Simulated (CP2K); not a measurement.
# BSiH2O3F3 (SMILES OB(O)O[Si](F)(F)F) at GFN2-xTB

What is the energy change on altering one bond length of BSiH2O3F3 at GFN2-xTB? 

The calculation is run with CP2K 2026.2.

3 further runs of the same task are left out: 1 that didn't finish, 2 set aside as unsound or not needed.

## (1) The molecule

The species is BSiH2O3F3 (10 atoms), meant as a singlet with charge 0. As SMILES, `OB(O)O[Si](F)(F)F`. The shape comes from a force field and isn't a relaxed structure.

Bond lengths: O1–B2 1.461 Å, B2–O3 1.461 Å, B2–O4 1.429 Å, O4–Si5 1.678 Å, Si5–F6 1.709 Å, Si5–F7 1.699 Å, Si5–F8 1.652 Å, O1–H9 0.947 Å, O3–H10 1.041 Å. Some angles: O1–B2–O3 121.1°, O1–B2–O4 117.6°, O3–B2–O4 121.3°, B2–O4–Si5 111.1°, O4–Si5–F6 109.2°, O4–Si5–F7 109.4°, O4–Si5–F8 111.9°, F6–Si5–F7 108.6°, F6–Si5–F8 109.0°, F7–Si5–F8 108.7°.

## (2) Energy and forces at GFN2-xTB

Input file molecule.xyz:

```xyz
10

O      0.127300     1.515000    -1.464000
B     -0.637000     0.926700    -0.366800
O     -1.030100     1.725700     0.791600
O     -1.025500    -0.443400    -0.490000
Si     0.142600    -1.462300     0.153200
F      0.400500    -1.058800     1.793400
F      1.602200    -1.251800    -0.691400
F     -0.302100    -3.050200     0.053200
H      1.041900     1.434300    -1.231900
H     -0.236700     1.613500     1.455800
```

Input file job.inp:

```
&FORCE_EVAL
  METHOD Quickstep
  &DFT
    &QS
      METHOD XTB
      EPS_DEFAULT 1.0E-10
      &XTB
        GFN_TYPE TBLITE
        &TBLITE
          METHOD GFN2
        &END TBLITE
        CHECK_ATOMIC_CHARGES F
      &END XTB
    &END QS
    ! isolated system
    &POISSON
      PERIODIC NONE
      POISSON_SOLVER ANALYTIC
    &END POISSON
    &SCF
      SCF_GUESS ATOMIC
      EPS_SCF 1.0E-06
      MAX_SCF 150
      ADDED_MOS 8
      &DIAGONALIZATION
        ALGORITHM STANDARD
      &END DIAGONALIZATION
      &MIXING
        METHOD DIRECT_P_MIXING
        ALPHA 0.4
      &END MIXING
      &SMEAR ON
        METHOD FERMI_DIRAC
        ELECTRONIC_TEMPERATURE [K] 300
      &END SMEAR
    &END SCF
    ! extra output
    &PRINT
      &MOMENTS
        PERIODIC F
        REFERENCE COM
        MAX_MOMENT 1
      &END MOMENTS
      &MO ON
        ENERGIES T
        OCCUPATION_NUMBERS T
        NDIGITS 6
        &EACH
          QS_SCF 0
        &END EACH
        ADD_LAST NUMERIC
      &END MO
      &HIRSHFELD OFF
      &END HIRSHFELD
    &END PRINT
  &END DFT
  ! atoms, cell and kinds
  &SUBSYS
    &CELL
      ABC 14.6 16.8 15.3
      PERIODIC NONE
    &END CELL
    &TOPOLOGY
      COORD_FILE_NAME molecule.xyz
      COORD_FILE_FORMAT XYZ
      &CENTER_COORDINATES
      &END CENTER_COORDINATES
    &END TOPOLOGY
  &END SUBSYS
  &PRINT
    &FORCES ON
    &END FORCES
  &END PRINT
&END FORCE_EVAL

&GLOBAL
  PROJECT job
  RUN_TYPE ENERGY_FORCE
  PRINT_LEVEL MEDIUM
&END GLOBAL
```

Run with:

```bash
$ OMP_NUM_THREADS=1 cp2k.psmp -i job.inp > job.out 2>&1
```

Log:

```text
CP2K| version string:                                       CP2K version 2026.2
[...]
 GLOBAL| Method name                                                        CP2K
[...]
 GLOBAL| Run type                                                   ENERGY_FORCE
[...]
                             - Atoms:                                         10
[...]
                             - Spherical basis functions:                     39
[...]
 Number of electrons:                                                         48
[...]
  *** SCF run converged in    18 steps ***
[...]
  Fermi energy:                                                -0.30337204292678
[...]
 TB_DIPOLE| Moment [Debye]          2.02004324       0.35160915       1.09827476
 TB_DIPOLE| Derivative [a.u.]       0.00000000       0.00000000       0.00000000
[...]
 ENERGY| Total FORCE_EVAL ( QS ) energy [hartree]            -30.663293383660360
 FORCES| Atomic forces [hartree/bohr]
 FORCES|   Atom     x               y               z               |f|
 FORCES|      1 -3.44030704E-02 -2.48378178E-02  4.57597331E-02   6.24054614E-02
 FORCES|      2 -5.98678160E-03  3.12945600E-02 -1.01672782E-02   3.34449486E-02
 FORCES|      3  6.14157563E-02 -4.23835714E-02 -1.08085391E-02   7.53995144E-02
 FORCES|      4  5.53307858E-02 -4.88587939E-03  3.20077602E-02   6.41082241E-02
 FORCES|      5 -5.43939152E-03 -7.73676313E-04 -2.16789607E-03   5.90638032E-03
 FORCES|      6 -4.47579519E-03 -1.40236578E-02 -5.52797994E-02   5.72062230E-02
 FORCES|      7 -4.54111008E-02 -7.29186236E-03  3.14646537E-02   5.57257909E-02
 FORCES|      8  1.34777558E-02  4.93259301E-02  3.08826541E-03   5.12272844E-02
 FORCES|      9  1.04572149E-02  3.60560953E-03 -5.23087788E-03   1.22358427E-02
 FORCES|     10 -4.49653733E-02  9.97036548E-03 -2.86660218E-02   5.42497354E-02
 FORCES| Sum     2.15105711E-16  6.93889390E-17  3.12250226E-17
 FORCES| Total atomic force                                       2.28167250E-16
[...]
```

Run time: 0.44 s. Hardware: 1 thread of Arm Neoverse N1, shared host; peak memory 0.14 GiB.

## (3) The distorted shape, same level

Changes to molecule.xyz since step 2:

```diff
@@ -2,3 +2,3 @@
 
-O      0.127300     1.515000    -1.464000
+O      0.203708     1.573813    -1.573689
 B     -0.637000     0.926700    -0.366800
@@ -10,3 +10,3 @@
 F     -0.302100    -3.050200     0.053200
-H      1.041900     1.434300    -1.231900
+H      1.118308     1.493113    -1.341589
 H     -0.236700     1.613500     1.455800
```

Input file run.inp:

```
&GLOBAL
 PROJECT_NAME run
 RUN_TYPE ENERGY_FORCE
 PRINT_LEVEL MEDIUM
&END GLOBAL

&FORCE_EVAL
 METHOD Quickstep
 &DFT
  &QS
   METHOD XTB
   EPS_DEFAULT 1.0E-10
   &XTB
    GFN_TYPE TBLITE
    &TBLITE
     METHOD GFN2
    &END TBLITE
    CHECK_ATOMIC_CHARGES F
   &END XTB
  &END QS
  &POISSON
   PERIODIC NONE
   POISSON_SOLVER ANALYTIC
  &END POISSON
  &SCF
   SCF_GUESS ATOMIC
   EPS_SCF 1.0E-06
   MAX_SCF 150
   ADDED_MOS 8
   &DIAGONALIZATION
    ALGORITHM STANDARD
   &END DIAGONALIZATION
   &MIXING
    METHOD DIRECT_P_MIXING
    ALPHA 0.4
   &END MIXING
   &SMEAR ON
    METHOD FERMI_DIRAC
    ELECTRONIC_TEMPERATURE [K] 300
   &END SMEAR
  &END SCF
  ! extra output
  &PRINT
   &MOMENTS
    PERIODIC F
    REFERENCE COM
    MAX_MOMENT 1
   &END MOMENTS
   &MO ON
    ENERGIES T
    OCCUPATION_NUMBERS T
    NDIGITS 6
    &EACH
     QS_SCF 0
    &END EACH
    ADD_LAST NUMERIC
   &END MO
   &HIRSHFELD OFF
   &END HIRSHFELD
  &END PRINT
 &END DFT
 ! atoms, cell and kinds
 &SUBSYS
  &CELL
   ABC 14.6 16.8 15.4
   PERIODIC NONE
  &END CELL
  &TOPOLOGY
   COORD_FILE_NAME molecule.xyz
   COORD_FILE_FORMAT XYZ
   &CENTER_COORDINATES
   &END CENTER_COORDINATES
  &END TOPOLOGY
 &END SUBSYS
 ! extra output
 &PRINT
  &FORCES ON
  &END FORCES
 &END PRINT
&END FORCE_EVAL
```

Run with:

```bash
$ OMP_NUM_THREADS=1 cp2k.psmp -i run.inp > run.out 2>&1
```

Log:

```text
CP2K| version string:                                       CP2K version 2026.2
[...]
 GLOBAL| Method name                                                        CP2K
[...]
 GLOBAL| Run type                                                   ENERGY_FORCE
[...]
                             - Atoms:                                         10
[...]
                             - Spherical basis functions:                     39
[...]
 Number of electrons:                                                         48
[...]
  *** SCF run converged in    20 steps ***
[...]
  Fermi energy:                                                -0.31775907760214
[...]
 TB_DIPOLE| Moment [Debye]          1.72294701       0.02461196       1.57675175
 TB_DIPOLE| Derivative [a.u.]       0.00000000       0.00000000       0.00000000
[...]
 ENERGY| Total FORCE_EVAL ( QS ) energy [hartree]            -30.644140049898898
 FORCES| Atomic forces [hartree/bohr]
 FORCES|   Atom     x               y               z               |f|
 FORCES|      1 -5.12776611E-02 -3.42680354E-02  6.26559749E-02   8.79173929E-02
 FORCES|      2  3.31798790E-03  3.56445898E-02 -2.08616384E-02   4.14337276E-02
 FORCES|      3  6.48122505E-02 -4.43332268E-02 -1.85914881E-02   8.06951438E-02
 FORCES|      4  5.81113944E-02  5.79448118E-03  2.87780552E-02   6.51051967E-02
 FORCES|      5 -1.42505294E-03 -2.18402506E-03 -2.10238113E-03   3.34973847E-03
 FORCES|      6 -4.97836382E-03 -1.40041717E-02 -5.55615696E-02   5.75151193E-02
 FORCES|      7 -4.64588756E-02 -7.74331150E-03  3.20220651E-02   5.69543558E-02
 FORCES|      8  1.32705461E-02  4.97614637E-02  3.13917212E-03   5.15961730E-02
 FORCES|      9  8.94857728E-03  9.88762032E-04 -7.46724588E-04   9.03395170E-03
 FORCES|     10 -4.43208026E-02  1.03434737E-02 -2.87314653E-02   5.38220967E-02
 FORCES| Sum    -1.59594560E-16  0.00000000E+00 -9.02056208E-17
 FORCES| Total atomic force                                       1.83323423E-16
[...]
```

Run time: 0.46 s. Hardware: 1 thread of Arm Neoverse N1, shared host; peak memory 0.14 GiB.

## (4) Outcome

Level: GFN2-xTB.

| quantity | value |
| --- | --- |
| first shape: total energy | -30.66329 Eh |
| first shape: dipole moment (from atomic charges alone) | 2.33 D |
| first shape: HOMO energy | -12.84 eV |
| first shape: LUMO energy | -7.38 eV |
| first shape: HOMO–LUMO gap | 5.46 eV |
| first shape: largest force on an atom | 3.877 eV/Å |
| distorted shape: total energy | -30.64414 Eh |
| distorted shape: dipole moment (from atomic charges alone) | 2.34 D |
| distorted shape: HOMO energy | -12.59 eV |
| distorted shape: LUMO energy | -7.77 eV |
| distorted shape: HOMO–LUMO gap | 4.82 eV |
| distorted shape: largest force on an atom | 4.521 eV/Å |
| energy change with the O1–B2 bond stretched from 1.461 to 1.607 Å | 0.521 eV |

In words: With the O1–B2 bond stretched from 1.461 to 1.607 Å the energy rises by 0.52 eV (50.3 kJ/mol). The first shape isn't relaxed at this level, so the change isn't measured from a minimum. The largest force (first shape) is 3.88 eV/Å: the shape isn't a stationary point for this species at this level. The dipole (first shape) comes from point charges on the atoms alone, without atomic dipoles, so it is partial. The dipole (distorted shape) comes from point charges on the atoms alone, without atomic dipoles, so it is partial.
